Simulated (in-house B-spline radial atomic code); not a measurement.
# Excited states and polarisability of Db⁵⁹⁺ by several methods

How far do the methods of linear response differ for Db⁵⁹⁺? Each gives excitation energies, polarisability and C6.

Method: linear response of a closed shell, each method with its own adiabatic kernel; spin-free one-electron X2C, finite nucleus; B-spline basis; no spin-orbit coupling, no double excitations; only terms of natural parity, (−1)^L, with L up to 3 are computed. Code: in-house B-spline radial atomic code version 1.

### Step 1. The atom as given

| Quantity | Value |
| --- | --- |
| element | dubnium (Z = 105) |
| charge | +59 |
| configuration | [Kr] 4d10 |
| runs | TDHF; PBE; exchange-only LDA; RPBE; HSE06; ωB97X |

The outer shells:

Db⁵⁹⁺
```
[Kr] core
4d [↑↓][↑↓][↑↓][↑↓][↑↓]
```

Rows of excitations, here in order of energy, give L, multiplicity, 0 for full response or 1 for Tamm-Dancoff, hole, particle, weight of that channel, energy (hartree) and multipole strength; threshold is minus the highest occupied level of the method. polarisability lists the dipole (1), quadrupole (2) and octupole (3) values; f_sum adds the dipole strengths of the shells that respond, at most the outer three principal shells; real and imaginary give α at real and imaginary frequencies.

### Step 2. TDHF

The run's settings:

```ini
Z = 105
electrons = 46.0
configuration = [Kr] 4d10
hamiltonian = x2c
method = hf
box_radius = 2.31
rms_radius = 5.959947587995139
intervals = 62
```

Run with:

```console
$ python run_td.py task.json out
```

task.json lists these runs, among others, and the program works through them in turn.

The program writes no log. Results of the run, from its result record (rounded, main fields):

```text
{
  "status": "converged",
  "c6 [hartree bohr^6]": 0.002634704,
  "f_sum": 42.7417,
  "imaginary [hartree, bohr^3]": {
    "u": [0.0, 13.9, 32.5, 55.8, 93.0, 139.0, 209.0, 325.0, 465.0, 697.0, 1160.0, 2320.0],
    "alpha": [0.0118525, 0.00829143, 0.00435312, 0.00258846, 0.00148893, 0.000908899, 0.000519734, 0.000265205, 0.000146494, 7.19607e-05, 2.82219e-05, 7.54046e-06]
  },
  "real [hartree, bohr^3]": {"omega": [1.79, 4.48, 7.16, 9.85, 12.5, 14.3, 16.1], "alpha": [0.0119472, 0.0124784, 0.0136336, 0.0159029, 0.0206953, 0.0281815, 0.0508166]},
  "excitations": [
    [1, 3, 0, "4d", "4f", 1.0, 14.8733, 0.0],
    [1, 3, 1, "4d", "4f", 1.0, 14.8784, 0.0],
    [3, 3, 0, "4d", "4f", 1.0, 15.4457, 0.0],
    [3, 3, 1, "4d", "4f", 1.0, 15.4533, 0.0],
    [3, 1, 0, "4d", "4f", 1.0, 15.9132, 0.0058254],
    [3, 1, 1, "4d", "4f", 1.0, 15.9167, 0.0059621],
    [1, 1, 0, "4d", "4f", 0.999, 17.9112, 2.96],
    [1, 1, 1, "4d", "4f", 1.0, 18.2006, 3.6304],
    [2, 3, 0, "4p", "4f", 0.999, 35.5219, 0.0],
    [2, 3, 1, "4p", "4f", 0.999, 35.5239, 0.0],
    [2, 1, 0, "4p", "4f", 1.0, 36.5033, 0.21761],
    [2, 1, 1, "4p", "4f", 1.0, 36.5235, 0.22863],
    [2, 3, 0, "4d", "5s", 1.0, 41.0925, 0.0],
    [2, 3, 1, "4d", "5s", 1.0, 41.0937, 0.0],
    "... 82 more rows left out ..."
  ],
  "polarisability [au]": {"1": 0.0118525, "2": 0.0006379779, "3": 8.392954e-05},
  "threshold [hartree]": 147.8767,
  "highest [hartree]": ["4d", -147.8767],
  "lowest_empty [hartree]": -128.9681,
  "responding_from_n": 2,
  "orbital_gaps [hartree]": {"4d-5s": 43.57452, "4d-5p": 53.69383, "4d-5d": 62.64619, "4d-4f": 18.90864}
}
```

Wall time 1.3 s (1 thread of Intel Xeon 6975P-C (Granite Rapids), shared host); peak memory 0.16 GiB.

Lowest ¹P state: 4d→4f ¹P at 487.39 eV, oscillator strength 2.96. Without spin-orbit coupling the levels of so heavy an atom are a model. α = 0.01185 bohr³.

The same in eV, as far as full and Tamm-Dancoff orders agree and the box is not felt:

```csv
state,weight,full (eV),Tamm-Dancoff (eV),f
4d→4f ³P,1.00,404.72,404.86,-
4d→4f ³F,1.00,420.30,420.50,-
4d→4f ¹F,1.00,433.02,433.11,-
4d→4f ¹P,1.00,487.39,495.26,2.96
4p→4f ³D,1.00,966.60,966.65,-
4p→4f ¹D,1.00,993.30,993.85,-
4d→5s ³D,1.00,1118.2,1118.2,-
4d→5s ¹D,1.00,1121.7,1121.7,-
4d→5p ³P,1.00,1391.3,1391.4,-
4d→5p ³F,1.00,1395.5,1395.6,-
4d→5p ¹F,1.00,1398.2,1398.2,-
4d→5p ¹P,1.00,1400.6,1400.7,1.10
4s→4f ³F,1.00,1621.1,1621.1,-
4d→5d ³S,0.99,1630.3,1630.4,-
```

### Step 3. PBE

Changes to the settings of step 2:

```diff
@@ -4,3 +4,3 @@
 hamiltonian = x2c
-method = hf
+method = pbe,pbe
 box_radius = 2.31
```

Results of the run:

```text
{
  "status": "converged",
  "c6 [hartree bohr^6]": 0.002636939,
  "f_sum": 42.7414,
  "excitations": [
    [1, 3, 0, "4d", "4f", 1.0, 14.9553, 0.0],
    [1, 3, 1, "4d", "4f", 1.0, 14.9598, 0.0],
    [3, 3, 0, "4d", "4f", 1.0, 15.1228, 0.0],
    [3, 3, 1, "4d", "4f", 1.0, 15.1253, 0.0],
    [3, 1, 0, "4d", "4f", 1.0, 15.5745, 0.0054863],
    [3, 1, 1, "4d", "4f", 1.0, 15.5805, 0.0057015],
    [1, 1, 0, "4d", "4f", 0.999, 17.9783, 2.9709],
    [1, 1, 1, "4d", "4f", 1.0, 18.2651, 3.6374],
    [2, 3, 0, "4p", "4f", 1.0, 34.4314, 0.0],
    [2, 3, 1, "4p", "4f", 1.0, 34.433, 0.0],
    [2, 1, 0, "4p", "4f", 0.999, 35.3633, 0.20026],
    [2, 1, 1, "4p", "4f", 0.999, 35.382, 0.21031],
    "... 84 more rows left out ..."
  ],
  "polarisability [au]": {"1": 0.01183097, "2": 0.0006427372, "3": 8.418235e-05},
  "threshold [hartree]": 146.1919,
  "highest [hartree]": ["4d", -146.1919],
  "lowest_empty [hartree]": -130.8891,
  "orbital_gaps [hartree]": {"4d-5s": 40.5334, "4d-5p": 50.71807, "4d-5d": 59.65374, "4d-4f": 15.30284}
}
```

Wall time 1.1 s (1 thread of Intel Xeon 6975P-C (Granite Rapids), shared host); peak memory 0.17 GiB.

The first dipole-allowed state is 4d→4f ¹P, 489.22 eV (f = 2.97). Without spin-orbit coupling the levels of so heavy an atom are a model. α = 0.01183 bohr³.

### Step 4. exchange-only LDA

Changes to the settings of step 3:

```diff
@@ -4,3 +4,3 @@
 hamiltonian = x2c
-method = pbe,pbe
+method = lda,
 box_radius = 2.31
```

Results of the run:

```text
{
  "status": "converged",
  "c6 [hartree bohr^6]": 0.002636974,
  "f_sum": 42.7429,
  "excitations": [
    [1, 3, 0, "4d", "4f", 1.0, 14.9179, 0.0],
    [1, 3, 1, "4d", "4f", 1.0, 14.9219, 0.0],
    [3, 3, 0, "4d", "4f", 1.0, 15.1011, 0.0],
    [3, 3, 1, "4d", "4f", 1.0, 15.1028, 0.0],
    [3, 1, 0, "4d", "4f", 1.0, 15.5472, 0.0054516],
    [3, 1, 1, "4d", "4f", 1.0, 15.5543, 0.005681],
    [1, 1, 0, "4d", "4f", 0.999, 17.9441, 2.9613],
    [1, 1, 1, "4d", "4f", 1.0, 18.2351, 3.6308],
    [2, 3, 0, "4p", "4f", 1.0, 34.3575, 0.0],
    [2, 3, 1, "4p", "4f", 1.0, 34.3588, 0.0],
    [2, 1, 0, "4p", "4f", 0.999, 35.2887, 0.19994],
    [2, 1, 1, "4p", "4f", 0.999, 35.3084, 0.21013],
    "... 84 more rows left out ..."
  ],
  "polarisability [au]": {"1": 0.01183937, "2": 0.0006434959, "3": 8.423681e-05},
  "threshold [hartree]": 146.0424,
  "highest [hartree]": ["4d", -146.0424],
  "lowest_empty [hartree]": -130.7932,
  "orbital_gaps [hartree]": {"4d-5s": 40.51982, "4d-5p": 50.71795, "4d-5d": 59.64825, "4d-4f": 15.24921}
}
```

Wall time 0.9 s (1 thread of Intel Xeon 6975P-C (Granite Rapids), shared host); peak memory 0.17 GiB.

Lowest ¹P state: 4d→4f ¹P at 488.28 eV, oscillator strength 2.96. Without spin-orbit coupling the levels of so heavy an atom are a model. α = 0.01184 bohr³.

### Step 5. RPBE

Changes to the settings of step 4:

```diff
@@ -4,3 +4,3 @@
 hamiltonian = x2c
-method = lda,
+method = rpbe,pbe
 box_radius = 2.31
```

Results of the run:

```text
{
  "status": "converged",
  "c6 [hartree bohr^6]": 0.002636648,
  "f_sum": 42.7413,
  "excitations": [
    [1, 3, 0, "4d", "4f", 1.0, 14.9596, 0.0],
    [1, 3, 1, "4d", "4f", 1.0, 14.9642, 0.0],
    [3, 3, 0, "4d", "4f", 1.0, 15.1276, 0.0],
    [3, 3, 1, "4d", "4f", 1.0, 15.1301, 0.0],
    [3, 1, 0, "4d", "4f", 1.0, 15.5797, 0.0054911],
    [3, 1, 1, "4d", "4f", 1.0, 15.5856, 0.0057044],
    [1, 1, 0, "4d", "4f", 0.999, 17.9839, 2.9722],
    [1, 1, 1, "4d", "4f", 1.0, 18.2702, 3.6384],
    [2, 3, 0, "4p", "4f", 1.0, 34.4395, 0.0],
    [2, 3, 1, "4p", "4f", 1.0, 34.4412, 0.0],
    [2, 1, 0, "4p", "4f", 0.999, 35.3719, 0.2003],
    [2, 1, 1, "4p", "4f", 0.999, 35.3905, 0.21034],
    "... 84 more rows left out ..."
  ],
  "polarisability [au]": {"1": 0.01182877, "2": 0.0006426038, "3": 8.417229e-05},
  "threshold [hartree]": 146.1962,
  "highest [hartree]": ["4d", -146.1962],
  "lowest_empty [hartree]": -130.8855,
  "orbital_gaps [hartree]": {"4d-5s": 40.53792, "4d-5p": 50.70957, "4d-5d": 59.63867, "4d-4f": 15.31069}
}
```

Wall time 1 s (1 thread of Intel Xeon 6975P-C (Granite Rapids), shared host); peak memory 0.17 GiB.

The first dipole-allowed state is 4d→4f ¹P, 489.37 eV (f = 2.97). Without spin-orbit coupling the levels of so heavy an atom are a model. α = 0.01183 bohr³.

### Step 6. HSE06

Changes to the settings of step 5:

```diff
@@ -4,3 +4,3 @@
 hamiltonian = x2c
-method = rpbe,pbe
+method = hse06
 box_radius = 2.31
```

Results of the run:

```text
{
  "status": "converged",
  "c6 [hartree bohr^6]": 0.002637039,
  "f_sum": 42.7415,
  "excitations": [
    [1, 3, 0, "4d", "4f", 1.0, 14.9432, 0.0],
    [1, 3, 1, "4d", "4f", 1.0, 14.9478, 0.0],
    [3, 3, 0, "4d", "4f", 1.0, 15.2142, 0.0],
    [3, 3, 1, "4d", "4f", 1.0, 15.2175, 0.0],
    [3, 1, 0, "4d", "4f", 1.0, 15.6703, 0.0055764],
    [3, 1, 1, "4d", "4f", 1.0, 15.6753, 0.0057728],
    [1, 1, 0, "4d", "4f", 0.999, 17.9682, 2.9704],
    [1, 1, 1, "4d", "4f", 1.0, 18.2549, 3.6376],
    [2, 3, 0, "4p", "4f", 1.0, 34.7238, 0.0],
    [2, 3, 1, "4p", "4f", 1.0, 34.7254, 0.0],
    [2, 1, 0, "4p", "4f", 0.999, 35.6673, 0.20464],
    [2, 1, 1, "4p", "4f", 1.0, 35.6863, 0.21493],
    [2, 3, 0, "4d", "5s", 1.0, 40.6292, 0.0],
    [2, 3, 1, "4d", "5s", 1.0, 40.6298, 0.0],
    [2, 1, 0, "4d", "5s", 1.0, 40.7498, 0.12795],
    [2, 1, 1, "4d", "5s", 1.0, 40.7502, 0.12881],
    "... 80 more rows left out ..."
  ],
  "polarisability [au]": {"1": 0.01183629, "2": 0.0006414753, "3": 8.41006e-05},
  "threshold [hartree]": 146.6125,
  "highest [hartree]": ["4d", -146.6125],
  "lowest_empty [hartree]": -130.4278,
  "orbital_gaps [hartree]": {"4d-5s": 41.27183, "4d-5p": 51.44169, "4d-5d": 60.38635, "4d-4f": 16.18471}
}
```

Run time: 1.6 s. Hardware: 1 thread of Intel Xeon 6975P-C (Granite Rapids), shared host; peak memory 0.17 GiB.

Lowest ¹P state: 4d→4f ¹P at 488.94 eV, oscillator strength 2.97. Without spin-orbit coupling the levels of so heavy an atom are a model. α = 0.01184 bohr³.

### Step 7. ωB97X

Changes to the settings of step 6:

```diff
@@ -4,3 +4,3 @@
 hamiltonian = x2c
-method = hse06
+method = wb97x
 box_radius = 2.31
```

Results of the run:

```text
{
  "status": "converged",
  "c6 [hartree bohr^6]": 0.002632659,
  "f_sum": 42.7412,
  "excitations": [
    [1, 3, 0, "4d", "4f", 1.0, 14.9533, 0.0],
    [1, 3, 1, "4d", "4f", 1.0, 14.9577, 0.0],
    [3, 3, 0, "4d", "4f", 1.0, 15.1832, 0.0],
    [3, 3, 1, "4d", "4f", 1.0, 15.186, 0.0],
    [3, 1, 0, "4d", "4f", 1.0, 15.6286, 0.0055364],
    [3, 1, 1, "4d", "4f", 1.0, 15.6338, 0.0057255],
    [1, 1, 0, "4d", "4f", 0.999, 17.9728, 2.9689],
    [1, 1, 1, "4d", "4f", 1.0, 18.2601, 3.6342],
    [2, 3, 0, "4p", "4f", 1.0, 34.6218, 0.0],
    [2, 3, 1, "4p", "4f", 1.0, 34.6234, 0.0],
    [2, 1, 0, "4p", "4f", 0.999, 35.555, 0.20332],
    [2, 1, 1, "4p", "4f", 1.0, 35.5738, 0.21338],
    "... 84 more rows left out ..."
  ],
  "polarisability [au]": {"1": 0.01182362, "2": 0.0006403417, "3": 8.378547e-05},
  "threshold [hartree]": 146.618,
  "highest [hartree]": ["4d", -146.618],
  "lowest_empty [hartree]": -130.455,
  "orbital_gaps [hartree]": {"4d-5s": 41.6666, "4d-5p": 51.89016, "4d-5d": 60.8036, "4d-4f": 16.16298}
}
```

It took 1.6 s on 1 thread of Intel Xeon 6975P-C (Granite Rapids), shared host; peak memory 0.17 GiB.

Lowest ¹P state: 4d→4f ¹P at 489.06 eV, oscillator strength 2.97. Without spin-orbit coupling the levels of so heavy an atom are a model. α = 0.01182 bohr³.

### Step 8. Results

```tsv
run	threshold (eV)	4d→4f ¹P (eV)	4d→4f ³P, Tamm-Dancoff (eV)	α (bohr³)	C6 (hartree bohr⁶)	time
TDHF	4023.9	487.39	404.86	0.01185	0.002635	1.3 s
PBE	3978.1	489.22	407.08	0.01183	0.002637	1.1 s
exchange-only LDA	3974.0	488.28	406.05	0.01184	0.002637	0.9 s
RPBE	3978.2	489.37	407.20	0.01183	0.002637	1 s
HSE06	3989.5	488.94	406.75	0.01184	0.002637	1.6 s
ωB97X	3989.7	489.06	407.02	0.01182	0.002633	1.6 s
```

In words: α runs from 0.0118 (ωB97X) to 0.0119 bohr³ (TDHF). The semilocal functionals put the threshold at 3974.0 to 3978.2 eV, under Hartree-Fock's 4023.9 eV, through self-interaction. The dearest run, HSE06, took 1.6 times as long as RPBE. Spin-orbit coupling, absent here, splits and mixes these terms strongly in an ion this highly charged, so they need not match single real levels.
